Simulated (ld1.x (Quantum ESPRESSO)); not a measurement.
# Tm: related potentials compared, part 2 of 3

One potential is built and tested. Then a few of its settings are changed, to learn what that costs or gains.

ld1.x (Quantum ESPRESSO) 7.5; first potential LDA (PZ), fully relativistic. The steps go on from the part before.

## Step 3: Testing the new file in other configurations

Input file Tm.test.in:

```
 &input
   title='Tm', zed=69., rel=2, dft='PZ', iswitch=2,
   config='[Xe] 4f13 5d0 6s1.5 6p0.5', rel_dist='average'
 /
 &test
   file_pseudo='Tm.UPF', nconf=8,
   configts(1)='4d10 4f13 5s2 5p6 5d0 6s1.5 6p0.5',
   configts(2)='4d10 4f13 5s2 5p6 5d0 6s2 6p0',
   configts(3)='4d10 4f13 5s2 5p6 5d0 6s1 6p0',
   configts(4)='4d10 4f13 5s2 5p6 5d0 6s0 6p0',
   configts(5)='4d10 4f13 5s2 5p6 5d0 6s0 6p2',
   configts(6)='4d10 4f13 5s2 5p6 5d1 6s1 6p0',
   configts(7)='4d10 4f13 5s2 5p6 5d1 6s0 6p0',
   configts(8)='4d10 4f12 5s2 5p6 5d0 6s2 6p0'
 /
```

Command:

```bash
$ ld1.x < Tm.test.in > Tm.test.out
```

Tm.test.out, the pseudopotential blocks, each with the warnings that came before it:

```text
     Warning: n=4, l=2 expected 1 nodes, found 0
     ---------------------- Testing the pseudopotential ----------------------

     Tm
     dirac relativistic calculation

     atomic number is 69.00   valence charge is 33.00
     dft =SLA  PZ   NOGX NOGC   lsd =0 sic =0 latt =0  beta=0.20 tr2=1.0E-14
     mesh =1269 r(mesh) = 101.07810 xmin = -7.00 dx = 0.01250

     n l  j  nl             e AE (Ry)       e PS (Ry)    De AE-PS (Ry)
     3 2 1.5 4D   1( 4.00)      -13.01142      -13.01142       -0.00000
     3 2 2.5 4D   1( 6.00)      -12.38487      -12.38487        0.00000
     4 3 2.5 4F   1( 5.57)       -0.35163       -0.35163       -0.00000
     4 3 3.5 4F   1( 7.43)       -0.26348       -0.26349        0.00001
     1 0 0.5 5S   1( 2.00)       -3.98800       -3.98801        0.00000
     2 1 0.5 5P   1( 2.00)       -2.35156       -2.35157        0.00000
     2 1 1.5 5P   1( 4.00)       -1.92757       -1.92757        0.00000
     4 2 1.5 5D   1( 0.00)       -0.12231       -0.12231        0.00000
     4 2 2.5 5D   1( 0.00)       -0.10642       -0.10642       -0.00001
     2 0 0.5 6S   1( 1.50)       -0.33186       -0.33186       -0.00000
     3 1 0.5 6P   1( 0.17)       -0.12839       -0.12839       -0.00000
     3 1 1.5 6P   1( 0.33)       -0.10801       -0.10801        0.00000

     eps = 2.0E-16  iter =  8

     Etot =  -27147.296211 Ry,  -13573.648105 Ha, -369357.781359 eV
     Etotps = -1651.293099 Ry,    -825.646550 Ha,  -22466.987166 eV

     Ekin =    1674.483141 Ry,     837.241570 Ha,   22782.503751 eV
     Encl =   -3840.458750 Ry,   -1920.229375 Ha,  -52252.103199 eV
     Ehrt =    1071.338571 Ry,     535.669286 Ha,   14576.303831 eV
     Ecxc =    -556.656062 Ry,    -278.328031 Ha,   -7573.691549 eV
     (Ecc =     -34.362547 Ry,     -17.181274 Ha,    -467.526272 eV)

     ---------------------- End of pseudopotential test ----------------------

     ---------------------- Testing the pseudopotential ----------------------

     Tm
     dirac relativistic calculation

     atomic number is 69.00   valence charge is 33.00
     dft =SLA  PZ   NOGX NOGC   lsd =0 sic =0 latt =0  beta=0.20 tr2=1.0E-14
     mesh =1269 r(mesh) = 101.07810 xmin = -7.00 dx = 0.01250

     n l  j  nl             e AE (Ry)       e PS (Ry)    De AE-PS (Ry)
     3 2 1.5 4D   1( 4.00)      -12.95352      -12.95547        0.00195
     3 2 2.5 4D   1( 6.00)      -12.32692      -12.32887        0.00195
     4 3 2.5 4F   1( 5.57)       -0.29329       -0.29469        0.00140
     4 3 3.5 4F   1( 7.43)       -0.20517       -0.20679        0.00162
     1 0 0.5 5S   1( 2.00)       -3.92774       -3.92864        0.00090
     2 1 0.5 5P   1( 2.00)       -2.29156       -2.29239        0.00083
     2 1 1.5 5P   1( 4.00)       -1.86796       -1.86860        0.00065
     4 2 1.5 5D   1( 0.00)       -0.07961       -0.07961        0.00000
     4 2 2.5 5D   1( 0.00)       -0.06527       -0.06534        0.00007
     2 0 0.5 6S   1( 2.00)       -0.29692       -0.29692       -0.00000
     3 1 0.5 6P   1( 0.00)       -0.10010       -0.09959       -0.00051
     3 1 1.5 6P   1( 0.00)       -0.08085       -0.08065       -0.00021

     eps = 2.7E-15  iter = 21

     Etot =  -27147.402735 Ry,  -13573.701368 Ha, -369359.230705 eV
     Etotps = -1651.399598 Ry,    -825.699799 Ha,  -22468.436155 eV
     dEtot_ae =      -0.106525 Ry
     dEtot_ps =      -0.106499 Ry,   Delta E=      -0.000026 Ry

     Ekin =    1674.829603 Ry,     837.414802 Ha,   22787.217613 eV
     Encl =   -3842.717063 Ry,   -1921.358532 Ha,  -52282.829123 eV
     Ehrt =    1073.191985 Ry,     536.595993 Ha,   14601.520811 eV
     Ecxc =    -556.704123 Ry,    -278.352061 Ha,   -7574.345456 eV
     (Ecc =     -34.362547 Ry,     -17.181274 Ha,    -467.526272 eV)

     ---------------------- End of pseudopotential test ----------------------

     ---------------------- Testing the pseudopotential ----------------------

     Tm
     dirac relativistic calculation

     atomic number is 69.00   valence charge is 33.00
     dft =SLA  PZ   NOGX NOGC   lsd =0 sic =0 latt =0  beta=0.20 tr2=1.0E-14
     mesh =1269 r(mesh) = 101.07810 xmin = -7.00 dx = 0.01250

     n l  j  nl             e AE (Ry)       e PS (Ry)    De AE-PS (Ry)
     3 2 1.5 4D   1( 4.00)      -13.44689      -13.45072        0.00384
     3 2 2.5 4D   1( 6.00)      -12.82044      -12.82429        0.00385
     4 3 2.5 4F   1( 5.57)       -0.78796       -0.79112        0.00316
     4 3 3.5 4F   1( 7.43)       -0.69974       -0.70309        0.00336
     1 0 0.5 5S   1( 2.00)       -4.42815       -4.43059        0.00244
     2 1 0.5 5P   1( 2.00)       -2.79122       -2.79337        0.00214
     2 1 1.5 5P   1( 4.00)       -2.36648       -2.36831        0.00183
     4 2 1.5 5D   1( 0.00)       -0.51651       -0.51651        0.00000
     4 2 2.5 5D   1( 0.00)       -0.49532       -0.49593        0.00061
     2 0 0.5 6S   1( 1.00)       -0.69436       -0.69454        0.00018
     3 1 0.5 6P   1( 0.00)       -0.44023       -0.43554       -0.00468
     3 1 1.5 6P   1( 0.00)       -0.40524       -0.40309       -0.00215

     eps = 7.4E-15  iter = 18

     Etot =  -27146.911347 Ry,  -13573.455673 Ha, -369352.545018 eV
     Etotps = -1650.908155 Ry,    -825.454077 Ha,  -22461.749725 eV
     dEtot_ae =       0.384864 Ry
     dEtot_ps =       0.384945 Ry,   Delta E=      -0.000081 Ry

     Ekin =    1674.148812 Ry,     837.074406 Ha,   22777.954983 eV
     Encl =   -3825.759949 Ry,   -1912.879974 Ha,  -52052.115827 eV
     Ehrt =    1057.093916 Ry,     528.546958 Ha,   14382.495423 eV
     Ecxc =    -556.390934 Ry,    -278.195467 Ha,   -7570.084305 eV
     (Ecc =     -34.362547 Ry,     -17.181274 Ha,    -467.526272 eV)

     ---------------------- End of pseudopotential test ----------------------

     ---------------------- Testing the pseudopotential ----------------------

     Tm
     dirac relativistic calculation

     atomic number is 69.00   valence charge is 33.00
     dft =SLA  PZ   NOGX NOGC   lsd =0 sic =0 latt =0  beta=0.20 tr2=1.0E-14
     mesh =1269 r(mesh) = 101.07810 xmin = -7.00 dx = 0.01250

     n l  j  nl             e AE (Ry)       e PS (Ry)    De AE-PS (Ry)
     3 2 1.5 4D   1( 4.00)      -14.01917      -14.02853        0.00936  !
     3 2 2.5 4D   1( 6.00)      -13.39296      -13.40234        0.00938  !
     4 3 2.5 4F   1( 5.57)       -1.36164       -1.36981        0.00818  !
     4 3 3.5 4F   1( 7.43)       -1.27324       -1.28164        0.00840  !
     1 0 0.5 5S   1( 2.00)       -5.00986       -5.01662        0.00676  !
     2 1 0.5 5P   1( 2.00)       -3.37054       -3.37639        0.00584  !
     2 1 1.5 5P   1( 4.00)       -2.94302       -2.94819        0.00516  !
     4 2 1.5 5D   1( 0.00)       -1.01775       -1.01775        0.00000
     4 2 2.5 5D   1( 0.00)       -0.98998       -0.99255        0.00257
     2 0 0.5 6S   1( 0.00)       -1.10804       -1.10902        0.00098
     3 1 0.5 6P   1( 0.00)       -0.78977       -0.72038       -0.06939  !
     3 1 1.5 6P   1( 0.00)       -0.73634       -0.70581       -0.03053  !

     eps = 3.7E-15  iter = 13

     Etot =  -27146.006054 Ry,  -13573.003027 Ha, -369340.227889 eV
     Etotps = -1650.002381 Ry,    -825.001191 Ha,  -22449.426050 eV
     dEtot_ae =       1.290156 Ry
     dEtot_ps =       1.290718 Ry,   Delta E=      -0.000562 Ry

     Ekin =    1672.779047 Ry,     836.389524 Ha,   22759.318380 eV
     Encl =   -3805.541120 Ry,   -1902.770560 Ha,  -51777.024641 eV
     Ehrt =    1038.824368 Ry,     519.412184 Ha,   14133.925561 eV
     Ecxc =    -556.064677 Ry,    -278.032338 Ha,   -7565.645349 eV
     (Ecc =     -34.362547 Ry,     -17.181274 Ha,    -467.526272 eV)

     ---------------------- End of pseudopotential test ----------------------

     Warning: n=2, l=1 expected 0 nodes, found 1
     ---------------------- Testing the pseudopotential ----------------------

     Tm
     dirac relativistic calculation

     atomic number is 69.00   valence charge is 33.00
     dft =SLA  PZ   NOGX NOGC   lsd =0 sic =0 latt =0  beta=0.20 tr2=1.0E-14
     mesh =1269 r(mesh) = 101.07810 xmin = -7.00 dx = 0.01250

     n l  j  nl             e AE (Ry)       e PS (Ry)    De AE-PS (Ry)
     3 2 1.5 4D   1( 4.00)      -13.16758      -13.23930        0.07172  !
     3 2 2.5 4D   1( 6.00)      -12.54116      -12.61308        0.07192  !
     4 3 2.5 4F   1( 5.57)       -0.50890       -0.58559        0.07669  !
     4 3 3.5 4F   1( 7.43)       -0.42066       -0.49214        0.07148  !
     1 0 0.5 5S   1( 2.00)       -4.15083       -4.22039        0.06956  !
     2 1 0.5 5P   1( 2.00)       -2.51315       -2.57889        0.06574  !
     2 1 1.5 5P   1( 4.00)       -2.08762       -2.15063        0.06302  !
     4 2 1.5 5D   1( 0.00)       -0.23608       -0.23608        0.00000
     4 2 2.5 5D   1( 0.00)       -0.21601       -0.25002        0.03401  !
     2 0 0.5 6S   1( 0.00)       -0.41811       -0.43951        0.02141  !
     3 1 0.5 6P   1( 0.67)       -0.19274       -0.19583        0.00309
     3 1 1.5 6P   1( 1.33)       -0.16729       -0.17157        0.00428

     eps = 4.9E-15  iter = 31

     Etot =  -27146.951253 Ry,  -13573.475626 Ha, -369353.087971 eV
     Etotps = -1650.938814 Ry,    -825.469407 Ha,  -22462.166872 eV
     dEtot_ae =       0.344958 Ry
     dEtot_ps =       0.354285 Ry,   Delta E=      -0.009327 Ry

     Ekin =    1671.992167 Ry,     835.996083 Ha,   22748.612325 eV
     Encl =   -3830.517301 Ry,   -1915.258650 Ha,  -52116.842895 eV
     Ehrt =    1064.021128 Ry,     532.010564 Ha,   14476.744944 eV
     Ecxc =    -556.434808 Ry,    -278.217404 Ha,   -7570.681245 eV
     (Ecc =     -34.362547 Ry,     -17.181274 Ha,    -467.526272 eV)

     ---------------------- End of pseudopotential test ----------------------

     BEWARE! Errors in PS-KS equations
     ---------------------- Testing the pseudopotential ----------------------

     Tm
     dirac relativistic calculation

     atomic number is 69.00   valence charge is 33.00
     dft =SLA  PZ   NOGX NOGC   lsd =0 sic =0 latt =0  beta=0.20 tr2=1.0E-14
     mesh =1269 r(mesh) = 101.07810 xmin = -7.00 dx = 0.01250

     n l  j  nl             e AE (Ry)       e PS (Ry)    De AE-PS (Ry)
     3 2 1.5 4D   1( 4.00)      -12.92254      -13.09774        0.17520  !
     3 2 2.5 4D   1( 6.00)      -12.29578      -12.47106        0.17528  !
     4 3 2.5 4F   1( 5.57)       -0.26076       -0.43664        0.17588  !
     4 3 3.5 4F   1( 7.43)       -0.17268       -0.34871        0.17603  !
     1 0 0.5 5S   1( 2.00)       -3.88974       -4.06883        0.17909  !
     2 1 0.5 5P   1( 2.00)       -2.25574       -2.43450        0.17875  !
     2 1 1.5 5P   1( 4.00)       -1.83403       -2.01211        0.17808  !
     4 2 1.5 5D   1( 0.40)       -0.07144       -0.07144        0.00000
     4 2 2.5 5D   1( 0.60)       -0.05916       -0.20427        0.14511  !
     2 0 0.5 6S   1( 1.00)       -0.29464       -0.43495        0.14031  !
     3 1 0.5 6P   1( 0.00)       -0.10638       -0.13830        0.03192  !
     3 1 1.5 6P   1( 0.00)       -0.08917       -0.03609       -0.05309  !

     eps = 9.3E-15  iter = 37

     Etot =  -27147.174006 Ry,  -13573.587003 Ha, -369356.118682 eV
     Etotps = -1651.142784 Ry,    -825.571392 Ha,  -22464.942017 eV
     dEtot_ae =       0.122205 Ry
     dEtot_ps =       0.150316 Ry,   Delta E=      -0.028111 Ry

     Ekin =    1674.507132 Ry,     837.253566 Ha,   22782.830173 eV
     Encl =   -3837.531987 Ry,   -1918.765994 Ha,  -52212.282568 eV
     Ehrt =    1068.520113 Ry,     534.260056 Ha,   14537.956753 eV
     Ecxc =    -556.638042 Ry,    -278.319021 Ha,   -7573.446375 eV
     (Ecc =     -34.362547 Ry,     -17.181274 Ha,    -467.526272 eV)

     ---------------------- End of pseudopotential test ----------------------

     BEWARE! Errors in PS-KS equations
     ---------------------- Testing the pseudopotential ----------------------

     Tm
     dirac relativistic calculation

     atomic number is 69.00   valence charge is 33.00
     dft =SLA  PZ   NOGX NOGC   lsd =0 sic =0 latt =0  beta=0.20 tr2=1.0E-14
     mesh =1269 r(mesh) = 101.07810 xmin = -7.00 dx = 0.01250

     n l  j  nl             e AE (Ry)       e PS (Ry)    De AE-PS (Ry)
     3 2 1.5 4D   1( 4.00)      -13.33935      -13.59007        0.25071  !
     3 2 2.5 4D   1( 6.00)      -12.71265      -12.96354        0.25089  !
     4 3 2.5 4F   1( 5.57)       -0.67843       -0.93031        0.25188  !
     4 3 3.5 4F   1( 7.43)       -0.59029       -0.84223        0.25194  !
     1 0 0.5 5S   1( 2.00)       -4.31069       -4.56840        0.25771  !
     2 1 0.5 5P   1( 2.00)       -2.67784       -2.93387        0.25603  !
     2 1 1.5 5P   1( 4.00)       -2.25658       -2.51066        0.25408  !
     4 2 1.5 5D   1( 0.40)       -0.44521       -0.44521        0.00000
     4 2 2.5 5D   1( 0.60)       -0.42651       -0.63436        0.20785  !
     2 0 0.5 6S   1( 0.00)       -0.64402       -0.82170        0.17768  !
     3 1 0.5 6P   1( 0.00)       -0.40328       -0.52426        0.12098  !
     3 1 1.5 6P   1( 0.00)       -0.37192       -0.48349        0.11158  !

     eps = 6.0E-16  iter = 26

     Etot =  -27146.710249 Ry,  -13573.355124 Ha, -369349.808944 eV
     Etotps = -1650.665859 Ry,    -825.332929 Ha,  -22458.453120 eV
     dEtot_ae =       0.585962 Ry
     dEtot_ps =       0.627241 Ry,   Delta E=      -0.041279 Ry

     Ekin =    1673.526975 Ry,     836.763487 Ha,   22769.494454 eV
     Encl =   -3820.479087 Ry,   -1910.239544 Ha,  -51980.266044 eV
     Ehrt =    1052.657624 Ry,     526.328812 Ha,   14322.136599 eV
     Ecxc =    -556.371370 Ry,    -278.185685 Ha,   -7569.818129 eV
     (Ecc =     -34.362547 Ry,     -17.181274 Ha,    -467.526272 eV)

     ---------------------- End of pseudopotential test ----------------------

     Warning: n=3, l=2 expected 0 nodes, found 1
     Warning: n=4, l=3 expected 0 nodes, found 1
     ---------------------- Testing the pseudopotential ----------------------

     Tm
     dirac relativistic calculation

     atomic number is 69.00   valence charge is 33.00
     dft =SLA  PZ   NOGX NOGC   lsd =0 sic =0 latt =0  beta=0.20 tr2=1.0E-14
     mesh =1269 r(mesh) = 101.07810 xmin = -7.00 dx = 0.01250

     n l  j  nl             e AE (Ry)       e PS (Ry)    De AE-PS (Ry)
     3 2 1.5 4D   1( 4.00)      -14.14724      -14.24479        0.09755  !
     3 2 2.5 4D   1( 6.00)      -13.51741      -13.61457        0.09717  !
     4 3 2.5 4F   1( 5.14)       -1.42233       -1.50678        0.08445  !
     4 3 3.5 4F   1( 6.86)       -1.32875       -1.41451        0.08576  !
     1 0 0.5 5S   1( 2.00)       -4.89704       -4.95622        0.05918  !
     2 1 0.5 5P   1( 2.00)       -3.21373       -3.25734        0.04361  !
     2 1 1.5 5P   1( 4.00)       -2.75709       -2.79480        0.03771  !
     4 2 1.5 5D   1( 0.00)       -0.73085       -0.73085        0.00000
     4 2 2.5 5D   1( 0.00)       -0.69977       -0.69977        0.00000
     2 0 0.5 6S   1( 2.00)       -0.81134       -0.81635        0.00501  !
     3 1 0.5 6P   1( 0.00)       -0.51904       -0.40141       -0.11764  !
     3 1 1.5 6P   1( 0.00)       -0.47504       -0.42448       -0.05055  !

     eps = 5.9E-15  iter = 17

     Etot =  -27146.622694 Ry,  -13573.311347 Ha, -369348.617700 eV
     Etotps = -1650.583431 Ry,    -825.291715 Ha,  -22457.331634 eV
     dEtot_ae =       0.673517 Ry
     dEtot_ps =       0.709669 Ry,   Delta E=      -0.036152 Ry

     Ekin =    1670.672859 Ry,     835.336429 Ha,   22730.662228 eV
     Encl =   -3802.125101 Ry,   -1901.062551 Ha,  -51730.547343 eV
     Ehrt =    1036.096508 Ry,     518.048254 Ha,   14096.811137 eV
     Ecxc =    -555.227697 Ry,    -277.613848 Ha,   -7554.257657 eV
     (Ecc =     -34.362547 Ry,     -17.181274 Ha,    -467.526272 eV)

     ---------------------- End of pseudopotential test ----------------------
```

2 tests gave no usable energy difference (4d10 4f13 5s2 5p6 5d1 6s1 6p0; 4d10 4f13 5s2 5p6 5d1 6s0 6p0).

Energies count from the reference configuration 4d10 4f13 5s2 5p6 5d0 6s1.5 6p0.5; the error is all-electron less pseudo. A star marks tests that logged a warning. The frozen-core shift comes from a second all-electron run, not shown, with the core orbitals held at their reference shape; it is that run's ΔE less the relaxed one.

| valence configuration | charge | ΔE all-electron (eV) | error AE − PS (meV) | frozen-core shift (meV) |
| --- | --- | --- | --- | --- |
| 4d10 4f13 5s2 5p6 5d0 6s2 6p0 | 0 | -1.449 | -0.4 | 0.0 |
| 4d10 4f13 5s2 5p6 5d0 6s1 6p0 | +1 | 5.236 | -1.1 | 0.0 |
| 4d10 4f13 5s2 5p6 5d0 6s0 6p0 | +2 | 17.553 | -7.6 | -0.1 |
| 4d10 4f13 5s2 5p6 5d0 6s0 6p2 * | 0 | 4.693 | -127 | +0.1 |
| 4d10 4f12 5s2 5p6 5d0 6s2 6p0 * | +1 | 9.164 | -492 | +10.0 |

## Step 4: Does it scatter like the atom?

Taken from the files of the generation run. The phase is arctan(r·u′/u) with u = r·R, unwrapped, with energies in Ry. A pole is an energy at which the radial function vanishes at the test radius. The pseudo phase is shifted by a multiple of π to meet the all-electron one at the reference energy. Levels narrower than the energy grid can be missing from the poles. The last column is the largest difference on the grid between −1 and +1 Ry.

| channel | radius (bohr) | reference (Ry) | poles AE | poles PS | window around the reference with phases within 0.05 rad (Ry) | largest difference near zero (rad) |
| --- | --- | --- | --- | --- | --- | --- |
| s | 3.03 | -0.33 | -3.96, 1.77 | -3.96, 1.78 | below 3.6 | 0.000 |
| p1/2 | 3.03 | -0.13 | -2.29, 2.79 | -2.29 | -0.4 to 0.0 | 1.820 |
| p3/2 | 3.03 | -0.11 | -1.83, 3.19 | -1.82 | -2.0 to 0.1 | 1.254 |
| d3/2 | 3.03 | -0.12 | 0.53 | 0.53 | the whole range | 0.001 |
| d5/2 | 3.03 | -0.11 | 0.60 | 0.60 | the whole range | 0.000 |
| f5/2 | 3.03 | -0.35 | -0.32, 3.27 | -0.32, 3.26 | the whole range | 0.000 |

Phases (rad) along the scan:

| E (Ry) | p1/2 AE | p1/2 PS | p3/2 AE | p3/2 PS |
| --- | --- | --- | --- | --- |
| -15.00 | 1.484 | 1.484 | 1.484 | 1.484 |
| -14.04 | 1.481 | 1.481 | 1.481 | 1.481 |
| -13.08 | 1.478 | 1.478 | 1.478 | 1.478 |
| -12.12 | 1.474 | 1.474 | 1.474 | 1.474 |
| -11.16 | 1.469 | 1.470 | 1.469 | 1.470 |
| -10.20 | 1.464 | 1.465 | 1.464 | 1.465 |
| -9.24 | 1.458 | 1.460 | 1.458 | 1.460 |
| -8.28 | 1.452 | 1.454 | 1.452 | 1.454 |
| -7.32 | 1.443 | 1.446 | 1.443 | 1.446 |
| -6.36 | 1.433 | 1.437 | 1.433 | 1.436 |
| -5.40 | 1.419 | 1.425 | 1.419 | 1.424 |
| -4.44 | 1.399 | 1.408 | 1.400 | 1.408 |
| -3.48 | 1.366 | 1.381 | 1.368 | 1.382 |
| -2.52 | 1.137 | 1.185 | 1.283 | 1.312 |
| -1.56 | -1.815 | -1.775 | -1.728 | -1.703 |
| -0.60 | -1.985 | -1.921 | -1.911 | -1.874 |
| 0.36 | -2.912 | -2.257 | -2.442 | -2.211 |
| 1.32 | -4.426 | -2.328 | -4.265 | -2.436 |
| 2.28 | -4.656 | -3.225 | -4.606 | -3.381 |
| 3.24 | -4.753 | -4.180 | -4.717 | -4.212 |
| 4.20 | -4.842 | -4.461 | -4.794 | -4.468 |

(Part 2 of 3 ends here.)

Of two timed runs behind this, the shorter needed 4.1 s of wall time and the longer 11 s, on one thread (processor not recorded).
